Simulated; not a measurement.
# MgCl8: from a guess to a relaxed structure

Aim: relax a trial structure of MgCl8 and see where it ends.

Computed with an electronic-structure code (DFT PBE, scalar-relativistic, plane waves, PAW, unless a step's input says otherwise).

### Step 1. The structure to begin with

Symmetry: P6/mmm, No. 191, hexagonal system. The conventional cell has a = 6.101 Å, b = 6.101 Å, c = 2.781 Å, α = 90.00°, β = 90.00°, γ = 120.00°. Mg (site symmetry 6/mmm) is surrounded by 12 Cl at 2.44 Å and 2 Mg at 2.78 Å. Cl (site symmetry mm2) has 4 Cl at 2.01 to 2.06 Å and 2 Mg at 2.44 Å as nearest neighbours. Around Cl (site symmetry -6m2) lie 6 Cl at 2.06 Å.

Structure file:

```cif
data_structure
_symmetry_space_group_name_H-M 'P6/mmm'
_symmetry_Int_Tables_number 191
_cell_length_a 6.1014
_cell_length_b 6.1014
_cell_length_c 2.7806
_cell_angle_alpha 90.000
_cell_angle_beta 90.000
_cell_angle_gamma 120.000
_cell_volume 89.64
loop_
_atom_site_label
_atom_site_type_symbol
_atom_site_symmetry_multiplicity
_atom_site_Wyckoff_symbol
_atom_site_fract_x
_atom_site_fract_y
_atom_site_fract_z
_atom_site_occupancy
Mg1 Mg 1 a 0.00000 0.00000 0.00000 1
Cl1 Cl 6 m 0.81000 0.19000 0.50000 1
Cl2 Cl 2 c 0.33333 0.66667 0.00000 1
```

Recipe of the guess: 4-, 6-connected net of one element, guests in its cages (P6/mmm, No. 191). Lengths come from tabulated atomic sizes and are only a guess.

### Step 2. Probe: one point on a coarse mesh

Contents of input.yaml:

```yaml
crystal:
  lattice:
    - [6.10137288, 0.0, 0.0]
    - [-3.05068644, 5.28394391, 0.0]
    - [0.0, 0.0, 2.78060255]
  atoms:
    - { symbol: Mg, position: [0.0, 0.0, 0.0] }
    - { symbol: Cl, position: [0.8099998, 0.1900002, 0.5] }
    - { symbol: Cl, position: [0.8099998, 0.6199996, 0.5] }
    - { symbol: Cl, position: [0.3800004, 0.1900002, 0.5] }
    - { symbol: Cl, position: [0.1900002, 0.8099998, 0.5] }
    - { symbol: Cl, position: [0.1900002, 0.3800004, 0.5] }
    - { symbol: Cl, position: [0.6199996, 0.8099998, 0.5] }
    - { symbol: Cl, position: [0.33333333, 0.66666667, 0.0] }
    - { symbol: Cl, position: [0.66666667, 0.33333333, 0.0] }
basis:
  ecutwfc: 420
kpoints:
  mp_grid: { grid: [3, 3, 6] }
hamiltonian:
  xc: pbe
scf:
  occupations: { method: gaussian, width: 0.1 }
  lower_state_search: "off"
output:
  forces: true
  stress: true
  eigenvalues: true
```

Command:

```
$ dft run input.yaml --threads 1 --pin off --max-ram 2560MiB --backend cpu --events-out ev --progress --plain --runs-dir out
```

Output, cut to the lines that bear on the results:

```text
Warning: RAYON_NUM_THREADS=1 ignored (pool sized by the plan → 1); use --threads N
[...]
Pseudopotentials: kind: paw
Pseudopotential: Mg, paw, valence charge 10, recommended cutoff 420 eV (normal), Mg.paw
Pseudopotential: Cl, paw, valence charge 7, recommended cutoff 420 eV (normal), Cl.paw
Functional definition: PBE
[...]
Crystal: 9 atoms, lattice volume = 89.645 Å³
Basis set: ecut = 420 eV, 1755 PW (Γ), exchange–correlation on 90×90×40 points (8 copies of the dense FFT grid, shifted against one another)
Bands: 42, of which v1, the nominal top of the filled ones, is band 33 counted from 1 (32 counted from 0)
Symmetry: 24 space group operations
Space group: P6/mmm (ITA 191), of the structure as read, at distance tolerance 4.5e-5 Å
[...]
Entropy (-TS):   -0.014810 eV (-1.646 meV/atom)
Fermi energy:    18.604885 eV
[...]
--- Forces (eV/Å), atoms counted from 1 ---
  atom   1  Mg     0.00000000    -0.00000000     0.00000000
  atom   2  Cl     2.31928939    -1.33904236     0.00000000
  atom   3  Cl    -0.00000000     2.67808471     0.00000000
  atom   4  Cl    -2.31928939    -1.33904236     0.00000000
  atom   5  Cl    -2.31928939     1.33904236     0.00000000
  atom   6  Cl     0.00000000    -2.67808471     0.00000000
  atom   7  Cl     2.31928939     1.33904236     0.00000000
  atom   8  Cl     0.00000000     0.00000000     0.00000000
[...]
--- Stress (GPa, compression-positive) ---
      192.976990       0.000000       0.000000
        0.000000     192.976990       0.000000
        0.000000       0.000000     159.412321
  P = ⅓ Tr σ = 181.7888 GPa (1817.888 kbar)
--- Band table (eV; the first three rows and the last of 12) ---
[...]
```

It took 17 s on 1 thread of Intel Xeon at 2.50GHz (Skylake/Cascade Lake), shared host; peak memory 0.36 GiB.

The probe gives pressure 181.8 GPa, largest force 2.68 eV/Å, gap on this mesh none (metal). A cheap, loose relaxation comes first.

(Part 1 of 3 ends here.)
